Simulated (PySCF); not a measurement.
# C₆H₈OP−: runs on many settings, part 2 of 2

PySCF 2.14.0. Atoms count from 0. The steps go on from the part before.

## (4) Excited states and response: LC-wPBE/6-31G*

The job: settings as JSON, then the geometry in Å.

```
{"job": {"kind": "uv", "xc": "LC-wPBE", "basis": "6-31G*", "nstates": 6, "ntriplets": 0, "tda": false, "scf": {"guess": "1e", "diis": false, "max_cycle": 93}}, "charge": -1, "multiplicity": 1}
C     -3.014310     0.196554     0.127332
O     -1.827617     0.550248     0.756581
C     -0.655679     0.086376     0.126321
C     -0.570390    -0.659360    -1.023190
P      1.089496    -1.018003    -1.454406
C      1.644051    -0.132755    -0.042200
C      3.085502     0.044284     0.340195
C      0.593716     0.387552     0.686130
H     -3.139550    -0.894467     0.070853
H     -3.826734     0.619217     0.724870
H     -3.073067     0.598734    -0.894462
H     -1.396423    -1.009063    -1.624953
H      3.571506    -0.919131     0.509297
H      3.158950     0.632919     1.257318
H      3.644094     0.558688    -0.444940
H      0.708857     0.967153     1.591939
```

With the program's defaults for keys left out, this is: TDDFT LC-wPBE/6-31G*, vertical, gas phase, core orbitals frozen in the response.

The log of the run:

```text
final grid: 133360 points
cycle   1  E = -523.2257438962  dE =  4.232e+01  |g| = 1.106e+01  |ddm| = 9.030e+01
cycle   2  E = -557.7685002723  dE = -3.454e+01  |g| = 1.282e+01  |ddm| = 8.992e+01
cycle   3  E = -501.7495043954  dE =  5.602e+01  |g| = 1.364e+01  |ddm| = 6.237e+01
cycle   4  E = -478.6198230798  dE =  2.313e+01  |g| = 1.690e+01  |ddm| = 6.260e+01
cycle   5  E = -352.2195867478  dE =  1.264e+02  |g| = 1.279e+01  |ddm| = 1.091e+02
cycle   6  E = -446.8805425915  dE = -9.466e+01  |g| = 1.559e+01  |ddm| = 1.097e+02
cycle   7  E = -345.2232303471  dE =  1.017e+02  |g| = 1.505e+01  |ddm| = 9.655e+01
cycle   8  E = -383.7550743223  dE = -3.853e+01  |g| = 1.710e+01  |ddm| = 9.841e+01
cycle   9  E = -287.8903618947  dE =  9.586e+01  |g| = 1.726e+01  |ddm| = 5.128e+01
cycle  10  E = -198.0570766158  dE =  8.983e+01  |g| = 1.928e+01  |ddm| = 5.475e+01
[... 73 cycles left out ...]
cycle  84  E = -107.8765226638  dE =  1.582e+02  |g| = 1.679e+01  |ddm| = 6.089e+01
cycle  85  E = -266.0860617347  dE = -1.582e+02  |g| = 1.342e+01  |ddm| = 6.089e+01
cycle  86  E = -107.8765226637  dE =  1.582e+02  |g| = 1.679e+01  |ddm| = 6.089e+01
cycle  87  E = -266.0860617347  dE = -1.582e+02  |g| = 1.342e+01  |ddm| = 6.089e+01
cycle  88  E = -107.8765226638  dE =  1.582e+02  |g| = 1.679e+01  |ddm| = 6.089e+01
cycle  89  E = -266.0860617347  dE = -1.582e+02  |g| = 1.342e+01  |ddm| = 6.089e+01
cycle  90  E = -107.8765226638  dE =  1.582e+02  |g| = 1.679e+01  |ddm| = 6.089e+01
cycle  91  E = -266.0860617347  dE = -1.582e+02  |g| = 1.342e+01  |ddm| = 6.089e+01
cycle  92  E = -107.8765226639  dE =  1.582e+02  |g| = 1.679e+01  |ddm| = 6.089e+01
cycle  93  E = -266.0860617347  dE = -1.582e+02  |g| = 1.342e+01  |ddm| = 6.089e+01
SCF not converged, last energy = -266.0860617347
```

Run time: 2.5 min. Hardware: 1 thread of Arm Neoverse V1, shared host; peak memory 0.63 GiB.

Why it failed: The SCF swings between two densities 158.21 Eh apart: plain iteration without DIIS overshoots. The remedy is to turn DIIS on. Numbers printed on the way are no properties of the molecule.

## (5) Shielding tensors: OLYP/3-21G

Same as in step 4 but for these lines:

```diff
@@ -1,2 +1,2 @@
-{"job": {"kind": "uv", "xc": "LC-wPBE", "basis": "6-31G*", "nstates": 6, "ntriplets": 0, "tda": false, "scf": {"guess": "1e", "diis": false, "max_cycle": 93}}, "charge": -1, "multiplicity": 1}
+{"job": {"kind": "nmr", "xc": "OLYP", "basis": "3-21G", "pop": false, "scf": {"max_cycle": 3, "conv": 0.01}}, "charge": -1, "multiplicity": 1}
 C     -3.014310     0.196554     0.127332
```

With the program's defaults for keys left out, this is: GIAO OLYP/3-21G NMR shielding, non-relativistic, gas phase.

The log of the run:

```text
final grid: 133360 points
cycle   1  E = -646.3186058211  dE =  7.150e-01  |g| = 7.000e-01  |ddm| = 4.467e+00
cycle   2  E = -646.1490125870  dE =  1.696e-01  |g| = 1.097e+00  |ddm| = 2.906e+00
cycle   3  E = -646.4382647309  dE = -2.893e-01  |g| = 2.062e-01  |ddm| = 1.966e+00
SCF not converged, last energy = -646.4382647309
```

It took 3.7 s on 1 thread of Arm Neoverse V1, shared host; peak memory 0.48 GiB.

**What went wrong.** The cap of 3 cycles ended the SCF at a gradient of 2.1e-01. Cure: raise the cap. Numbers printed on the way are no properties of the molecule.

## (6) Shielding tensors: HCTH407/pcSseg-1

Same as in step 5 but for these lines:

```diff
@@ -1,4 +1,4 @@
-{"job": {"kind": "nmr", "xc": "OLYP", "basis": "3-21G", "pop": false, "scf": {"max_cycle": 3, "conv": 0.01}}, "charge": -1, "multiplicity": 1}
+{"job": {"kind": "nmr", "xc": "HCTH407", "basis": "pcSseg-1", "pop": true, "scf": {"max_cycle": 64}}, "charge": -1, "multiplicity": 1}
 C     -3.014310     0.196554     0.127332
-O     -1.827617     0.550248     0.756581
+O     -2.420964     0.373401     0.441956
 C     -0.655679     0.086376     0.126321
```

Level: GIAO HCTH407/pcSseg-1 NMR shielding, non-relativistic, gas phase.

The log of the run:

```text
final grid: 133360 points
cycle   1  E = -647.4880156672  dE =  3.913e+00  |g| = 1.820e+00  |ddm| = 4.317e+00
cycle   2  E = -643.4212431069  dE =  4.067e+00  |g| = 3.942e+00  |ddm| = 1.777e+01
cycle   3  E = -647.0378357517  dE = -3.617e+00  |g| = 1.474e+00  |ddm| = 1.782e+01
cycle   4  E = -647.6145913817  dE = -5.768e-01  |g| = 1.225e+00  |ddm| = 4.015e+00
cycle   5  E = -647.6874246904  dE = -7.283e-02  |g| = 9.801e-01  |ddm| = 3.055e+00
cycle   6  E = -648.0068633719  dE = -3.194e-01  |g| = 4.602e-01  |ddm| = 2.774e+00
cycle   7  E = -648.0664953883  dE = -5.963e-02  |g| = 1.917e-01  |ddm| = 7.556e-01
cycle   8  E = -648.0736073631  dE = -7.112e-03  |g| = 1.054e-01  |ddm| = 3.213e-01
cycle   9  E = -648.0763298261  dE = -2.722e-03  |g| = 4.871e-02  |ddm| = 1.963e-01
cycle  10  E = -648.0770479852  dE = -7.182e-04  |g| = 1.193e-02  |ddm| = 8.076e-02
cycle  11  E = -648.0770761226  dE = -2.814e-05  |g| = 5.751e-03  |ddm| = 1.709e-02
cycle  12  E = -648.0770843252  dE = -8.203e-06  |g| = 1.153e-03  |ddm| = 8.493e-03
cycle  13  E = -648.0770847592  dE = -4.340e-07  |g| = 4.199e-04  |ddm| = 2.663e-03
cycle  14  E = -648.0770848018  dE = -4.263e-08  |g| = 1.353e-04  |ddm| = 6.379e-04
cycle  15  E = -648.0770848062  dE = -4.318e-09  |g| = 7.840e-05  |ddm| = 3.582e-04
cycle  16  E = -648.0770848079  dE = -1.748e-09  |g| = 3.575e-05  |ddm| = 1.596e-04
cycle  17  E = -648.0770848082  dE = -3.292e-10  |g| = 5.274e-06  |ddm| = 5.932e-05
converged SCF energy = -648.0770848082

GIAO shielding tensors (ppm)
atom      isotropic    diamagn.    paramagn.     s11        s22        s33       span
  0 C       89.609     280.538    -190.929     14.868     23.784    230.176    215.308
  1 O      -48.934     409.160    -458.094   -494.603    155.240    192.562    687.166
  2 C      -37.430     258.146    -295.576    -92.457    -41.501     21.668    114.125
  3 C       81.513     258.365    -176.853     15.586     61.585    167.367    151.780
  4 P      248.484     970.170    -721.686    130.387    151.908    463.157    332.770
  5 C       56.156     263.427    -207.271    -58.454     65.011    161.912    220.367
  6 C      158.920     244.198     -85.278    142.046    146.947    187.767     45.721
  7 C       89.143     250.921    -161.777     26.173     98.151    143.105    116.932
  8 H       20.125      27.675      -7.550     13.079     17.985     29.310     16.231
  9 H       16.676      30.407     -13.731      9.176     11.731     29.122     19.946
 10 H       20.130      27.662      -7.532     13.092     17.993     29.304     16.211
 11 H       24.614      29.151      -4.537     22.395     24.185     27.263      4.867
 12 H       28.772      27.904       0.868     23.944     27.872     34.499     10.556
 13 H       29.739      29.557       0.182     25.381     28.998     34.838      9.457
 14 H       28.774      27.949       0.825     23.950     27.875     34.498     10.548
 15 H       25.732      33.975      -8.243     23.947     24.263     28.986      5.039
```

Wall time 50 s (1 thread of Arm Neoverse V1, shared host); peak memory 0.73 GiB.

The run ended normally, but its values are not to be used for the molecule: one atom of the first bond was moved so that the bond is 0.5 times as long. Its HOMO lies at 0.22 eV, against 0.04 eV in step 2 (PBE0/pcSseg-1), a different level, so the two don't compare directly.

## (7) Results

The summary covers parts 1 to 2.

| quantity | value |
| --- | --- |
| ¹³C shifts against TMS (PBE0/pcSseg-1) | 151.6, 146.5, 108.5, 102.0, 56.1, 23.6 ppm |
| ¹H shifts against TMS (PBE0/pcSseg-1, means over atoms taken as alike) | 6.10, 5.64, 3.70, 2.60 ppm |
| ¹⁷O shifts against H2O (PBE0/pcSseg-1) | 79.7 ppm |
| ³¹P shifts against H3PO4 (PBE0/pcSseg-1) | 49.2 ppm |
| lowest singlet (PBE0/def2-SVPD) | 3.25 eV (381 nm), f = 0.001 |
| brightest single state of those computed | state 3, 4.17 eV, f = 0.003 |
| lowest triplet | 3.24 eV |
| property runs in this session | 5, of which 2 failed and 1 gave unsound results |

What this shows: Single values in the summary come from the first sound run of each kind (PBE0/pcSseg-1; PBE0/def2-SVPD), which need not be the best level. At PBE0/pcSseg-1: Shielding is most anisotropic at P4 (span 292 ppm, paramagnetic term -701 ppm). NICS(1)zz of -26 ppm above the planar ring from C2 marks a diatropic (aromatic) ring current. The lowest singlet, at 3.25 eV, is HOMO→LUMO 0.99 and is weak; of the 6 states computed, the strongest absorption comes from state 3 at 4.17 eV. The lowest triplet lies 0.02 eV below the lowest singlet (triplets in Tamm-Dancoff, singlets in full TDDFT). The lowest singlet lies above −ε(HOMO); no detachment energy was computed, so the anion's states may not be bound. At PBE0/pcSseg-1 the HOMO lies above zero (+0.04 eV), as often for anions in the gas phase: self-interaction error lifts it, or the electron is held by the finite basis alone; counter-ions and solvent are missing.
